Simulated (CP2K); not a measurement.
**BLYP-D3(BJ)/DZVP-MOLOPT-SR-GTH (core potential) run of CH2BF3O (SMILES OC(F)B(F)F)**

Aim: the vertical singlet–triplet gap of CH2BF3O at BLYP-D3(BJ)/DZVP-MOLOPT-SR-GTH (core potential), from 2 runs. 

Program for the calculation: CP2K 2026.2.

2 further runs of the same task are left out: 2 set aside as unsound or not needed.

**1. The system as given**

CH2BF3O: 8 atoms, total charge 0, spin state singlet. SMILES: `OC(F)B(F)F`. The coordinates come from a PBE0-D4/def2-TZVP relaxation. This is one conformer, not always the lowest.

Bond lengths: O1–C2 1.380 Å, C2–F3 1.386 Å, C2–B4 1.595 Å, B4–F5 1.314 Å, B4–F6 1.309 Å, O1–H7 0.962 Å, C2–H8 1.100 Å. Angles: O1–C2–F3 110.6°, O1–C2–B4 107.3°, F3–C2–B4 110.4°, C2–B4–F5 119.4°, C2–B4–F6 122.0°, F5–B4–F6 118.6°, O1–C2–H8 111.6°, F3–C2–H8 105.5°, B4–C2–H8 111.5°, C2–O1–H7 109.7°.

**2. A single-point energy at BLYP-D3(BJ)/DZVP-MOLOPT-SR-GTH (core potential)**

molecule.xyz reads:

```xyz
8

O     -0.197300    -1.323900     0.466200
C      0.446500    -0.164100     0.086400
F      1.166700     0.362800     1.146700
B     -0.673500     0.866000    -0.392200
F     -1.258000     0.689100    -1.556000
F     -1.023000     1.898300     0.333000
H      0.445400    -2.033100     0.566400
H      1.185400    -0.352200    -0.706200
```

gas.inp reads:

```
&GLOBAL
    PROJECT_NAME gas
    RUN_TYPE ENERGY
    PRINT_LEVEL MEDIUM
&END GLOBAL

&FORCE_EVAL
    METHOD QUICKSTEP
    &DFT
        BASIS_SET_FILE_NAME BASIS_MOLOPT
        POTENTIAL_FILE_NAME GTH_POTENTIALS
        CHARGE 0
        MULTIPLICITY 1
        ! Quickstep
        &QS
            METHOD GPW
            EPS_DEFAULT 1.0E-10
        &END QS
        ! plane-wave cutoff in Ry
        &MGRID
            CUTOFF 400
            REL_CUTOFF 50
            NGRIDS 4
        &END MGRID
        ! cluster boundary conditions
        &POISSON
            PERIODIC NONE
            POISSON_SOLVER MULTIPOLE
        &END POISSON
        ! self-consistent field
        &SCF
            SCF_GUESS ATOMIC
            EPS_SCF 1.0E-06
            MAX_SCF 50
            &OT ON
                MINIMIZER DIIS
                PRECONDITIONER FULL_ALL
            &END OT
            &OUTER_SCF
                EPS_SCF 1.0E-06
                MAX_SCF 10
            &END OUTER_SCF
        &END SCF
        ! exchange and correlation
        &XC
            &XC_FUNCTIONAL BLYP
            &END XC_FUNCTIONAL
            &VDW_POTENTIAL
                POTENTIAL_TYPE PAIR_POTENTIAL
                &PAIR_POTENTIAL
                    TYPE DFTD3(BJ)
                    PARAMETER_FILE_NAME dftd3.dat
                    REFERENCE_FUNCTIONAL BLYP
                    R_CUTOFF 15
                &END PAIR_POTENTIAL
            &END VDW_POTENTIAL
        &END XC
        ! extra output
        &PRINT
            &MOMENTS
                PERIODIC F
                REFERENCE COM
                MAX_MOMENT 1
            &END MOMENTS
            &MO_CUBES
                NLUMO 1
                NHOMO -1
                WRITE_CUBE F
            &END MO_CUBES
            &HIRSHFELD OFF
            &END HIRSHFELD
        &END PRINT
    &END DFT
    &SUBSYS
        ! vacuum box
        &CELL
            ABC [angstrom] 9.4 10.9 9.7
            PERIODIC NONE
        &END CELL
        &TOPOLOGY
            COORD_FILE_NAME molecule.xyz
            COORD_FILE_FORMAT XYZ
            &CENTER_COORDINATES
            &END CENTER_COORDINATES
        &END TOPOLOGY
        &KIND O
            BASIS_SET DZVP-MOLOPT-SR-GTH-q6
            POTENTIAL GTH-BLYP-q6
        &END KIND
        &KIND C
            BASIS_SET DZVP-MOLOPT-SR-GTH-q4
            POTENTIAL GTH-BLYP-q4
        &END KIND
        &KIND F
            BASIS_SET DZVP-MOLOPT-SR-GTH-q7
            POTENTIAL GTH-BLYP-q7
        &END KIND
        &KIND B
            BASIS_SET DZVP-MOLOPT-SR-GTH-q3
            POTENTIAL GTH-BLYP-q3
        &END KIND
        &KIND H
            BASIS_SET DZVP-MOLOPT-SR-GTH-q1
            POTENTIAL GTH-BLYP-q1
        &END KIND
    &END SUBSYS
&END FORCE_EVAL
```

Command:

```sh
$ OMP_NUM_THREADS=1 cp2k.psmp gas.inp > gas.out
```

Output:

```text
CP2K| version string:                                       CP2K version 2026.2
[...]
 GLOBAL| Method name                                                        CP2K
[...]
 GLOBAL| Run type                                                         ENERGY
[...]
 DFT| Spin restricted Kohn-Sham (RKS) calculation                            RKS
 DFT| Multiplicity                                                             1
[...]
 DFT| Charge                                                                   0
[...]
 FUNCTIONAL| BECKE88:
 FUNCTIONAL| LYP:
[...]
 QS| Method:                                                                 GPW
[...]
 QS| Density cutoff [a.u.]:                                                200.0
[...]
 QS| Relative density cutoff [a.u.]:                                        25.0
[...]
                             - Atoms:                                          8
[...]
                             - Spherical basis functions:                     88
[...]
 Number of electrons:                                                         36
[...]
     1 OT DIIS     0.15E+00    0.8     0.16844379       -95.7308830365 -9.57E+01
[...]
    27 OT DIIS     0.15E+00    0.9     0.00000058       -98.5086504364 -2.91E-11
  *** SCF run converged in    27 steps ***
[...]
  Overlap energy of the core charge distribution:               0.00000342406810
  Self energy of the core charge distribution:               -257.79870705838954
  Core Hamiltonian energy:                                     73.87114315241176
  Hartree energy:                                             106.45995479448814
  Exchange-correlation energy:                                -21.03227023642623
  Dispersion energy:                                           -0.00877451251589
  Total energy:                                               -98.50865043636364
[...]
                     Mulliken Population Analysis
 #  Atom  Element  Kind  Atomic population                           Net charge
       1     O        1          6.195081                             -0.195081
       2     C        2          3.925042                              0.074958
       3     F        3          7.203399                             -0.203399
       4     B        4          2.570007                              0.429993
       5     F        3          7.176963                             -0.176963
       6     F        3          7.165224                             -0.165224
       7     H        5          0.845111                              0.154889
       8     H        5          0.919174                              0.080826
 # Total charge                             36.000000                  0.000000
[...]
  Dipole moment [Debye]
    X=  0.1243744E+01 Y= -0.1519474E+01 Z= -0.1085446E+01  Total=      2.2436341
[...]
 HOMO - LUMO gap [eV] :    6.194874
 ENERGY| Total FORCE_EVAL ( QS ) energy [hartree]            -98.508650436363638
[...]
```

It took 25 s on 1 thread of Intel Xeon 6975P-C (Granite Rapids), shared host; peak memory 0.87 GiB.

**3. The triplet**

mol.inp reads:

```
&GLOBAL
 PROJECT_NAME mol
 RUN_TYPE ENERGY
 PRINT_LEVEL MEDIUM
&END GLOBAL

&FORCE_EVAL
 METHOD Quickstep
 &DFT
  BASIS_SET_FILE_NAME BASIS_MOLOPT
  POTENTIAL_FILE_NAME GTH_POTENTIALS
  CHARGE 0
  MULTIPLICITY 3
  UKS T
  &QS
   METHOD GPW
   EPS_DEFAULT 1.0E-10
  &END QS
  &MGRID
   CUTOFF 400
   REL_CUTOFF 50
   NGRIDS 4
  &END MGRID
  &POISSON
   PERIODIC NONE
   POISSON_SOLVER MULTIPOLE
  &END POISSON
  &SCF
   SCF_GUESS ATOMIC
   EPS_SCF 1.0E-05
   MAX_SCF 40
   &OT ON
    MINIMIZER DIIS
    PRECONDITIONER FULL_ALL
   &END OT
   &OUTER_SCF
    EPS_SCF 1.0E-05
    MAX_SCF 2
   &END OUTER_SCF
  &END SCF
  &XC
   &XC_FUNCTIONAL BLYP
   &END XC_FUNCTIONAL
   &VDW_POTENTIAL
    POTENTIAL_TYPE PAIR_POTENTIAL
    &PAIR_POTENTIAL
     TYPE DFTD3(BJ)
     PARAMETER_FILE_NAME dftd3.dat
     REFERENCE_FUNCTIONAL BLYP
     R_CUTOFF 15
    &END PAIR_POTENTIAL
   &END VDW_POTENTIAL
  &END XC
  &PRINT
   &MOMENTS
    PERIODIC F
    REFERENCE COM
    MAX_MOMENT 1
   &END MOMENTS
   &MO_CUBES
    NLUMO 2
    NHOMO -1
    WRITE_CUBE F
   &END MO_CUBES
   &HIRSHFELD OFF
   &END HIRSHFELD
  &END PRINT
 &END DFT
 &SUBSYS
  &CELL
   ABC [angstrom] 9.4 10.9 9.7
   PERIODIC NONE
  &END CELL
  &COORD
   O      4.539000     4.193500     5.520850
   C      5.182800     5.353300     5.141050
   F      5.903000     5.880200     6.201350
   B      4.062800     6.383400     4.662450
   F      3.478300     6.206500     3.498650
   F      3.713300     7.415700     5.387650
   H      5.181700     3.484300     5.621050
   H      5.921700     5.165200     4.348450
  &END COORD
  &KIND O
   BASIS_SET DZVP-MOLOPT-SR-GTH-q6
   POTENTIAL GTH-BLYP-q6
  &END KIND
  &KIND C
   BASIS_SET DZVP-MOLOPT-SR-GTH-q4
   POTENTIAL GTH-BLYP-q4
  &END KIND
  &KIND F
   BASIS_SET DZVP-MOLOPT-SR-GTH-q7
   POTENTIAL GTH-BLYP-q7
  &END KIND
  &KIND B
   BASIS_SET DZVP-MOLOPT-SR-GTH-q3
   POTENTIAL GTH-BLYP-q3
  &END KIND
  &KIND H
   BASIS_SET DZVP-MOLOPT-SR-GTH-q1
   POTENTIAL GTH-BLYP-q1
  &END KIND
 &END SUBSYS
&END FORCE_EVAL
```

Command:

```sh
$ OMP_NUM_THREADS=1 cp2k.psmp mol.inp > mol.out
```

Output, cut to the lines that bear on the results:

```text
CP2K| version string:                                       CP2K version 2026.2
[...]
 GLOBAL| Method name                                                        CP2K
[...]
 GLOBAL| Run type                                                         ENERGY
[...]
 DFT| Spin unrestricted (spin-polarized) Kohn-Sham calculation               UKS
 DFT| Multiplicity                                                             3
[...]
 DFT| Charge                                                                   0
[...]
 FUNCTIONAL| BECKE88:
 FUNCTIONAL| LYP:
[...]
 QS| Method:                                                                 GPW
[...]
 QS| Density cutoff [a.u.]:                                                200.0
[...]
 QS| Relative density cutoff [a.u.]:                                        25.0
[...]
                             - Atoms:                                          8
[...]
                             - Spherical basis functions:                     88
[...]
 Number of electrons:                                                         19
[...]
     1 OT DIIS     0.15E+00    1.4     0.08068504       -95.5500848705 -9.56E+01
[...]
    40 OT DIIS     0.15E+00    1.7     0.00000928       -98.2790712641 -1.16E-07
  *** SCF run converged in    40 steps ***
[...]
  Overlap energy of the core charge distribution:               0.00000342406810
  Self energy of the core charge distribution:               -257.79870705838954
  Core Hamiltonian energy:                                     73.92706813391058
  Hartree energy:                                             106.56400348158203
  Exchange-correlation energy:                                -20.96266473271127
  Dispersion energy:                                           -0.00877451251589
  Total energy:                                               -98.27907126405599
[...]
                     Mulliken Population Analysis
 #  Atom  Element  Kind  Atomic population (alpha,beta) Net charge  Spin moment
       1     O        1         3.107425     2.972169    -0.079594     0.135256
       2     C        2         2.160323     1.745868     0.093809     0.414455
       3     F        3         3.621693     3.458342    -0.080035     0.163351
[...]
  Dipole moment [Debye]
    X=  0.2871130E+01 Y= -0.2959590E+01 Z=  0.6228160E-01  Total=      4.1238865
[...]
 HOMO - LUMO gap [eV] :    0.909971
 ENERGY| Total FORCE_EVAL ( QS ) energy [hartree]            -98.279071264055986
[...]
```

Wall time 73 s (1 thread of Intel Xeon 6975P-C (Granite Rapids), shared host); peak memory 1.1 GiB.

**4. What came out**

Level: BLYP-D3(BJ)/DZVP-MOLOPT-SR-GTH (core potential).

```
                                        quantity          value
                           singlet: total energy   -98.50865 Eh
                          singlet: dipole moment         2.24 D
                            singlet: HOMO energy       -7.49 eV
                            singlet: LUMO energy       -1.29 eV
                          singlet: HOMO–LUMO gap        6.19 eV
                      singlet: dispersion energy  -23.04 kJ/mol
                           triplet: total energy   -98.27907 Eh
                          triplet: dipole moment         4.12 D
     triplet: HOMO energy (highest over α and β)       -1.72 eV
                      triplet: dispersion energy  -23.04 kJ/mol
                                   triplet: ⟨S²⟩          2.003
vertical energy of the triplet above the singlet       6.247 eV
```

**Reading.** At this shape the triplet lies 6.25 eV (144 kcal/mol) above the singlet.
